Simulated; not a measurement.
# The first electron to leave Lv³³⁺

Aim: remove one electron from each of the outer sub-shells of Lv³³⁺ ([Xe] 4f14 5d10 5f(5/2: 5, 7/2: 0)) in turn, let the ion relax, and find the cheapest removal. The parent's configuration is the lowest that an earlier search found at this level.

The numbers are computed with a radial shooting solver on a logarithmic mesh, Libxc functionals (Dirac Kohn-Sham, relativistic LDA (MacDonald-Vosko exchange, VWN5 correlation), spin-unpolarised, spherical densities, finite nucleus), except any that are marked as measured or tabulated.

## 1. What is computed

- element: livermorium (Z = 116)
- charge: +33
- electrons: 83
- configuration: [Xe] 4f14 5d10 5f(5/2: 5, 7/2: 0)
- nuclear rms radius: 6.1226 fm

In the logs a row gives level, spin channel, occupation and eigenvalue; Etot, Ekin, Encl (electron-nucleus), Eh (Hartree) and Exc are energies, all in hartree; err is the last residual, it the number of iterations.

A shell typed twice in an input gives the lower j, then the higher j.

## 2. The parent, Lv³³⁺

The parent was computed earlier with the same settings: E = -51562.613741 hartree. Its outer levels (eV):

| level | occupation | energy (eV) |
| --- | --- | --- |
| 4f7/2 | 8 | -2078.7 |
| 5s1/2 | 2 | -1814.4 |
| 5p1/2 | 2 | -1698.3 |
| 5p3/2 | 4 | -1405.6 |
| 5d3/2 | 4 | -1231.4 |
| 5d5/2 | 6 | -1187.2 |
| 5f5/2 | 5 | -972.08 |
| 5f7/2 | 0 | -960.14 |

## 3. Remove 5f5/2: [Xe] 4f14 5d10 5f(5/2: 4, 7/2: 0)

The run's settings:

```text
Z 116
configuration [Xe] 4f14 5d10 5f4 5f0
relativity Dirac
functional lda_x_rel,vwn5
spin unpolarised
j_filling energy
nucleus finite rms 6.1226 fm
c 137.035999084
```

Output:

```text
1s1/2   1   2.0000       -7717.25266118
2s1/2   1   2.0000       -1626.30673210
2p1/2   1   2.0000       -1591.15614631
2p3/2   1   4.0000       -1112.10628379
3s1/2   1   2.0000        -467.13750049
3p1/2   1   2.0000        -449.01323527
3p3/2   1   4.0000        -332.07713037
3d3/2   1   4.0000        -302.94369666
3d5/2   1   6.0000        -283.75021546
4s1/2   1   2.0000        -161.47674247
4p1/2   1   2.0000        -152.34956976
4p3/2   1   4.0000        -118.26409173
4d3/2   1   4.0000        -103.93109797
4d5/2   1   6.0000         -98.57924515
4f5/2   1   6.0000         -79.82195411
4f7/2   1   8.0000         -78.20378077
5s1/2   1   2.0000         -68.33917166
5p1/2   1   2.0000         -64.07018702
5p3/2   1   4.0000         -53.23019347
5d3/2   1   4.0000         -46.81160603
5d5/2   1   6.0000         -45.16709172
5f5/2   1   4.0000         -37.23624647
5f7/2   1   0.0000         -36.78778739
Etot -51526.135567361256
Ekin 76479.70620371049
Encl -142444.44423887756
Eh 14948.481283999303
Exc -509.87881619348724
err 2.0056297925834632e-08
it 14
```

E − E(parent) = 992.62 eV.

## 4. Remove 5d5/2: [Xe] 4f14 5d(3/2: 4, 5/2: 5) 5f(5/2: 5, 7/2: 0)

Settings, as their differences from step 3:

```diff
@@ -1,3 +1,3 @@
 Z 116
-configuration [Xe] 4f14 5d10 5f4 5f0
+configuration [Xe] 4f14 5d4 5d5 5f5 5f0
 relativity Dirac
```

Output:

```text
1s1/2   1   2.0000       -7717.42879717
2s1/2   1   2.0000       -1626.46253920
2p1/2   1   2.0000       -1591.32270144
2p3/2   1   4.0000       -1112.25385234
3s1/2   1   2.0000        -467.18851303
3p1/2   1   2.0000        -449.07359970
3p3/2   1   4.0000        -332.12029760
3d3/2   1   4.0000        -303.00154324
3d5/2   1   6.0000        -283.80130854
4s1/2   1   2.0000        -161.52146308
4p1/2   1   2.0000        -152.39499868
4p3/2   1   4.0000        -118.30856514
4d3/2   1   4.0000        -103.97719582
4d5/2   1   6.0000         -98.62445107
4f5/2   1   6.0000         -79.85692893
4f7/2   1   8.0000         -78.23893527
5s1/2   1   2.0000         -68.37281868
5p1/2   1   2.0000         -64.10381914
5p3/2   1   4.0000         -53.25907955
5d3/2   1   4.0000         -46.83998263
5d5/2   1   5.0000         -45.19424651
5f5/2   1   5.0000         -37.25977912
5f7/2   1   0.0000         -36.81087036
Etot -51518.20291169681
Ekin 76471.93461630412
Encl -142424.42263514877
Eh 14944.004672776558
Exc -509.7195656287148
err 1.313448320389426e-08
it 14
```

E − E(parent) = 1208.5 eV.

## 5. Remove 5d3/2: [Xe] 4f14 5d(3/2: 3, 5/2: 6) 5f(5/2: 5, 7/2: 0)

Settings, as their differences from step 4:

```diff
@@ -1,3 +1,3 @@
 Z 116
-configuration [Xe] 4f14 5d4 5d5 5f5 5f0
+configuration [Xe] 4f14 5d3 5d6 5f5 5f0
 relativity Dirac
```

Output:

```text
1s1/2   1   2.0000       -7717.52080060
2s1/2   1   2.0000       -1626.54095645
2p1/2   1   2.0000       -1591.40679824
2p3/2   1   4.0000       -1112.32971087
3s1/2   1   2.0000        -467.24566112
3p1/2   1   2.0000        -449.13191371
3p3/2   1   4.0000        -332.17625788
3d3/2   1   4.0000        -303.05814152
3d5/2   1   6.0000        -283.85677070
4s1/2   1   2.0000        -161.56975739
4p1/2   1   2.0000        -152.44382065
4p3/2   1   4.0000        -118.35480378
4d3/2   1   4.0000        -104.02387682
4d5/2   1   6.0000         -98.67030618
4f5/2   1   6.0000         -79.90335996
4f7/2   1   8.0000         -78.28505671
5s1/2   1   2.0000         -68.40637085
5p1/2   1   2.0000         -64.13715070
5p3/2   1   4.0000         -53.28508337
5d3/2   1   3.0000         -46.86508525
5d5/2   1   6.0000         -45.21770840
5f5/2   1   5.0000         -37.28202217
5f7/2   1   0.0000         -36.83249009
Etot -51516.55635522218
Ekin 76466.85171396473
Encl -142413.87854604732
Eh 14940.100510112841
Exc -509.63003325243506
err 1.3527817212379173e-08
it 14
```

E − E(parent) = 1253.3 eV.

## 6. Remove 5p3/2: [Kr] 4d10 4f14 5s2 5p(1/2: 2, 3/2: 3) 5d10 5f(5/2: 5, 7/2: 0)

Settings, as their differences from step 5:

```diff
@@ -1,3 +1,3 @@
 Z 116
-configuration [Xe] 4f14 5d3 5d6 5f5 5f0
+configuration [Kr] 4d10 4f14 5s2 5p2 5p3 5d10 5f5 5f0
 relativity Dirac
```

Output:

```text
1s1/2   1   2.0000       -7717.64578808
2s1/2   1   2.0000       -1626.56474996
2p1/2   1   2.0000       -1591.45824164
2p3/2   1   4.0000       -1112.34754440
3s1/2   1   2.0000        -467.26751163
3p1/2   1   2.0000        -449.15432720
3p3/2   1   4.0000        -332.19962922
3d3/2   1   4.0000        -303.07127987
3d5/2   1   6.0000        -283.87122719
4s1/2   1   2.0000        -161.59831363
4p1/2   1   2.0000        -152.47223599
4p3/2   1   4.0000        -118.38442356
4d3/2   1   4.0000        -104.05078836
4d5/2   1   6.0000         -98.69745680
4f5/2   1   6.0000         -79.93082805
4f7/2   1   8.0000         -78.31272886
5s1/2   1   2.0000         -68.42929046
5p1/2   1   2.0000         -64.15989840
5p3/2   1   3.0000         -53.30369046
5d3/2   1   4.0000         -46.88228889
5d5/2   1   6.0000         -45.23401295
5f5/2   1   5.0000         -37.29782497
5f7/2   1   0.0000         -36.84794285
Etot -51510.13565539047
Ekin 76459.57265638052
Encl -142398.15777709213
Eh 14938.025916836048
Exc -509.5764515149125
err 8.774257775365967e-09
it 15
```

E − E(parent) = 1428.0 eV.

## 7. What came out

```csv
case,final configuration,Δ-SCF (eV),−ε of the level emptied (eV)
remove 5f5/2,"[Xe] 4f14 5d10 5f(5/2: 4, 7/2: 0)",992.62,972.08
remove 5d5/2,"[Xe] 4f14 5d(3/2: 4, 5/2: 5) 5f(5/2: 5, 7/2: 0)",1208.5,1187.2
remove 5d3/2,"[Xe] 4f14 5d(3/2: 3, 5/2: 6) 5f(5/2: 5, 7/2: 0)",1253.3,1231.4
remove 5p3/2,"[Kr] 4d10 4f14 5s2 5p(1/2: 2, 3/2: 3) 5d10 5f(5/2: 5, 7/2: 0)",1428.0,1405.6
```

In words: Removal from 5f5/2 costs least (992.62 eV), ahead of 5d5/2 (1208.5 eV). 5f5/2 is also the highest occupied level of the parent.

Timing: 5 timed runs behind this took 0.21 to 0.22 s of wall time each (median 0.21 s), on one thread (processor not recorded).
